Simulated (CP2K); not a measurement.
**CH2NOSi (SMILES O=C=N[SiH2]) at GFN1-xTB**

Aim: the vertical doublet–quartet gap of CH2NOSi at GFN1-xTB, from 2 runs. 

The results are computed with CP2K 2026.2.

4 further runs of the same task are left out: 2 that didn't finish, 2 set aside as unsound or not needed.

**1. Starting point**

The species is CH2NOSi (6 atoms), meant as a doublet with charge 0. As SMILES, `O=C=N[SiH2]`. Geometry: relaxed at PBE0-D4/def2-TZVP.

Bond lengths: O1–C2 1.164 Å, C2–N3 1.195 Å, N3–Si4 1.706 Å, Si4–H5 1.486 Å, Si4–H6 1.486 Å. Angles: O1–C2–N3 178.3°, C2–N3–Si4 162.2°, N3–Si4–H5 108.6°, N3–Si4–H6 108.6°, H5–Si4–H6 111.4°.

**2. A single-point energy at GFN1-xTB**

File mol.inp:

```
&GLOBAL
  PROJECT mol
  RUN_TYPE ENERGY
  PRINT_LEVEL MEDIUM
&END
&FORCE_EVAL
  METHOD QUICKSTEP
  &DFT
    CHARGE 0
    MULTIPLICITY 2
    SPIN_POLARIZED T
    # Quickstep
    &QS
      METHOD XTB
      EPS_DEFAULT 1.0E-10
      &XTB
        GFN_TYPE 1
        CHECK_ATOMIC_CHARGES F
      &END
    &END
    # isolated system
    &POISSON
      PERIODIC NONE
      POISSON_SOLVER ANALYTIC
    &END
    &SCF
      SCF_GUESS ATOMIC
      EPS_SCF 1.0E-06
      MAX_SCF 50
      &OT ON
        MINIMIZER CG
        PRECONDITIONER FULL_ALL
      &END
      &OUTER_SCF
        EPS_SCF 1.0E-06
        MAX_SCF 10
      &END
    &END
    # extra output
    &PRINT
      &MOMENTS
        PERIODIC F
        REFERENCE COM
        MAX_MOMENT 1
      &END
      &MO_CUBES
        NLUMO 5
        NHOMO -1
        WRITE_CUBE F
      &END
      &HIRSHFELD OFF
      &END
    &END
  &END
  &SUBSYS
    &CELL
      ABC [angstrom] 14.6 15.6 15.4
      PERIODIC NONE
    &END
    &COORD
      O      8.590100     5.977800     9.424750
      C      8.148900     6.825700     8.759750
      N      7.716700     7.718600     8.093550
      Si     6.817100     8.595100     6.939050
      H      7.761700     9.217700     5.975250
      H      6.009900     9.622200     7.647550
    &END
  &END
&END
```

Run with:

```
$ OMP_NUM_THREADS=1 cp2k.psmp mol.inp > mol.out
```

Log:

```text
CP2K| version string:                                       CP2K version 2026.2
 CP2K| Input file name                                                   mol.inp

 GLOBAL| Basis set file name                                           BASIS_SET
 GLOBAL| Potential file name                                           POTENTIAL
 GLOBAL| Coordinate file name                                      __STD_INPUT__
 GLOBAL| Method name                                                        CP2K
 GLOBAL| Project name                                                        mol
 GLOBAL| Run type                                                         ENERGY
 GLOBAL| FFT library                                                       FFTW3
 GLOBAL| Diagonalization library                                       ScaLAPACK
 GLOBAL| Global print level                                               MEDIUM
 GLOBAL| Total number of message passing processes                             1
 GLOBAL| Number of threads for this process                                    1
 GLOBAL| CPU model name                                 Intel(R) Xeon(R) 6975P-C

 CELL| Volume [angstrom^3]:                                          3507.504000
 CELL| Vector a [angstrom]:      14.600     0.000     0.000   |a| =    14.600000
 CELL| Vector b [angstrom]:       0.000    15.600     0.000   |b| =    15.600000
 CELL| Vector c [angstrom]:       0.000     0.000    15.400   |c| =    15.400000
 CELL| Angle (b,c), alpha [degree]:                                    90.000000
 CELL| Angle (a,c), beta  [degree]:                                    90.000000
 CELL| Angle (a,b), gamma [degree]:                                    90.000000
 CELL| Numerically orthorhombic:                                             YES
 CELL| Periodicity                                                          NONE

 GENERATE|  Preliminary Number of Bonds generated:                             0
 GENERATE|  Achieved consistency in connectivity generation.

 xTB| Parameter file                                             xTB1_parameters
 xTB| Basis expansion STO-NG                                                   6
 xTB| Basis expansion STO-NG for Hydrogen                                      4
 xTB| Repulsive pair potential accuracy                               0.1000E-09
 xTB| Repulsive enhancement factor                                      0.000000
 xTB| Halogen interaction potential                                            T
 xTB| Halogen interaction potential cutoff radius                         20.000
 xTB| Nonbonded interactions                                                   F
 xTB| vdW potential type:                                              DFTD3(BJ)
 xTB| D3 Dispersion: Parameter                                         dftd3.dat
 xTB| Huckel constants ks kp kd                        1.850     2.250     2.000
 xTB| Huckel constants ksp k2sh                                  2.080     2.850
 xTB| Mataga-Nishimoto exponent                                            2.000
 xTB| Repulsion potential exponent                                         1.500
 xTB| Coordination number scaling kcn(s) kcn(p) kc     0.006    -0.003    -0.005
 xTB| Electronegativity scaling                                           -0.007
 xTB| Halogen potential scaling kxr kx2                          1.300     0.440
 xTB| SCC mixer:                                                       AUTO
 xTB| tblite accuracy:                                                 1.000E+00
 xTB| tblite SCC mixer damping:                                            0.400
 xTB| tblite SCC mixer iterations:                                           250
 xTB| tblite SCC mixer memory:                                               250
 xTB| tblite SCC mixer solver:                                         GVD
 xTB| tblite SCC mixer omega0:                                         1.000E-02
 xTB| tblite SCC mixer min weight:                                     1.000E+00
 xTB| tblite SCC mixer max weight:                                     1.000E+05
 xTB| tblite SCC mixer weight factor:                                  1.000E-02

 vdW POTENTIAL|                                                   Pair Potential
 vdW POTENTIAL|          DFT-D3 (Version 3.1)
 vdW POTENTIAL|          Potential Form: S. Grimme et al, JCP 132: 154104 (2010)
 vdW POTENTIAL|          BJ Damping: S. Grimme et al, JCC 32: 1456 (2011)
 vdW POTENTIAL|          Cutoff Radius [Bohr]:                             15.00
 vdW POTENTIAL|          s6 Scaling Factor:                               1.0000
 vdW POTENTIAL|          a1 Damping Factor:                               0.6300
 vdW POTENTIAL|          s8 Scaling Factor:                               2.4000
 vdW POTENTIAL|          a2 Damping Factor:                               5.0000
 vdW POTENTIAL|          Cutoff for CN calculation:                   0.1000E-05

 ATOMIC KIND INFORMATION

  1. Atomic kind: O                                     Number of atoms:       1

     Orbital Basis Set                                             Oxygen_STO-6G

       Number of orbital shell sets:                                           2
       Number of orbital shells:                                               2
       Number of primitive Cartesian functions:                               12
       Number of Cartesian basis functions:                                    4
       Number of spherical basis functions:                                    4
       Norm type:                                                              2

[... 130 lines left out ...]
 Spin 2

 Number of electrons:                                                         10
 Number of occupied orbitals:                                                 10
 Number of molecular orbitals:                                                10

 Number of orbital functions:                                                 25
 Number of independent orbital functions:                                     25

 SCF WAVEFUNCTION OPTIMIZATION

  ----------------------------------- OT ---------------------------------------
  Minimizer      : CG                  : conjugate gradient
  Preconditioner : FULL_ALL            : diagonalization, state selective
  Precond_solver : DEFAULT
  Line search    : 2PNT                : 2 energies, one gradient
  stepsize       :    0.15000000                  energy_gap     :    0.08000000
  eps_taylor     :   0.10000E-15                  max_taylor     :             4
  ----------------------------------- OT ---------------------------------------

  Step     Update method      Time    Convergence         Total energy    Change
  ------------------------------------------------------------------------------
     1 OT CG       0.15E+00    0.0     0.13447868       -12.6078848099 -1.26E+01
     - OT LS       0.68E-01    0.0                      -12.4720976558
     2 OT CG       0.68E-01    0.0     0.02566464       -12.8827678116 -2.75E-01
[... 27 lines of this table left out ...]
    16 OT CG       0.11E+00    0.0     0.00000046       -12.9061853113 -4.91E-11

  *** SCF run converged in    16 steps ***

  Core Hamiltonian energy:                                    -13.11255748578838
  Repulsive potential energy:                                   0.15698875433565
  Electronic energy:                                            0.04356801054514
  DFTB3 3rd order energy:                                       0.00747711417479
  Dispersion energy:                                           -0.00166170461282
  Correction for halogen bonding:                               0.00000000000000

  Total energy:                                               -12.90618531134561

  outer SCF iter =    1 RMS gradient =   0.46E-06 energy =        -12.9061853113
  outer SCF loop converged in   1 iterations or   31 steps

 MULLIKEN POPULATION ANALYSIS

 # Atom  Element  Kind  Atomic population (alpha,beta)   Net charge  Spin moment
      1   O          1           3.219312     3.194870    -0.414182     0.024443
      2   C          2           1.737319     1.694322     0.568359     0.042997
      3   N          3           2.675467     2.662723    -0.338190     0.012744
      4   Si         4           2.261237     1.461101     0.277662     0.800136
      5   H          5           0.553341     0.493496    -0.046838     0.059845
      6   H          5           0.553324     0.493488    -0.046812     0.059836
 # Total charge and spin        11.000000    10.000000    -0.000000

 TB_DIPOLE| Dipole type                                             non-periodic
 TB_DIPOLE| Ref. Point [Bohr]      14.37869865      14.31013495      15.14498740
 TB_DIPOLE| Moment [a.u.]          -0.54442007       0.56231444      -0.70521583
 TB_DIPOLE| Moment [Debye]         -1.38377766       1.42926060      -1.79247968
 TB_DIPOLE| Derivative [a.u.]       0.00000000       0.00000000       0.00000000

 -------------------------------------------------------------------------------
 ----                             MULTIGRID INFO                            ----
 -------------------------------------------------------------------------------
 total grid count     :          4970              cutoff [a.u.]            1.00

 PW_GRID| Information for grid number                                          2
 PW_GRID| Cutoff [a.u.]                                                      1.0
 PW_GRID| spherical cutoff:                                                   NO
 PW_GRID|   Bounds   1             -7       7                Points:          15
 PW_GRID|   Bounds   2             -7       7                Points:          15
 PW_GRID|   Bounds   3             -7       7                Points:          15
 PW_GRID| Volume element (a.u.^3)   7.013         Volume (a.u.^3)     23669.8105
 PW_GRID| Grid span                                                    FULLSPACE

 POISSON| Solver                                                        ANALYTIC
 POISSON| Periodicity                                                       NONE

  Eigenvalues of the occupied subspace spin            1
 ---------------------------------------------
      -0.83482209     -0.79859788     -0.66498619     -0.63323340
      -0.63259701     -0.62131207     -0.54487712     -0.50113568
      -0.49490294     -0.47091758     -0.33594371
 Fermi Energy [eV] :   -9.141493

  Eigenvalues of the occupied subspace spin            2
 ---------------------------------------------
      -0.83482209     -0.79859788     -0.66498619     -0.63323340
      -0.63259701     -0.62131207     -0.54487712     -0.50113568
      -0.49490294     -0.47091758
 Fermi Energy [eV] :  -12.814319

 ENERGY| Total FORCE_EVAL ( QS ) energy [hartree]            -12.906185311345615

 MEMORY| Estimated peak process memory [MiB]                                 202

 -------------------------------------------------------------------------------
 ----                             MULTIGRID INFO                            ----
 -------------------------------------------------------------------------------
 total grid count     :          8159              cutoff [a.u.]            1.00

 -------------------------------------------------------------------------------
 -                                                                             -
 -                                T I M I N G                                  -
 -                                                                             -
 -------------------------------------------------------------------------------
 SUBROUTINE                       CALLS  ASD         SELF TIME        TOTAL TIME
                                MAXIMUM       AVERAGE  MAXIMUM  AVERAGE  MAXIMUM
 CP2K                                 1  1.0    0.009    0.009    0.529    0.529
 qs_energies                          1  2.0    0.000    0.000    0.441    0.441
 scf_env_do_scf                       1  3.0    0.000    0.000    0.427    0.427
 scf_env_do_scf_inner_loop           31  4.0    0.004    0.004    0.412    0.412
 qs_scf_new_mos                      31  5.0    0.001    0.001    0.383    0.383
 qs_scf_loop_do_ot                   31  6.0    0.000    0.000    0.382    0.382
 ot_scf_mini                         31  7.0    0.001    0.001    0.360    0.360
 dbcsr_multiply_generic             962  9.9    0.020    0.020    0.312    0.312
 ot_mini                             31  8.0    0.000    0.000    0.163    0.163
 make_m2s                          1924 10.9    0.010    0.010    0.147    0.147
 qs_ot_get_p                         64  7.9    0.000    0.000    0.138    0.138
 qs_ot_get_derivative                32  9.0    0.000    0.000    0.135    0.135
 qs_ot_get_derivative_diag           30 10.0    0.001    0.001    0.101    0.101
 make_images                       1924 11.9    0.019    0.019    0.094    0.094
 qs_ot_p2m_diag                      62  9.0    0.002    0.002    0.090    0.090
 -------------------------------------------------------------------------------

 -------------------------------------------------------------------------------
```

Wall time 1.5 s (1 thread of Intel Xeon 6975P-C (Granite Rapids), shared host); peak memory 0.24 GiB.

(Part 1 of 2 ends here.)
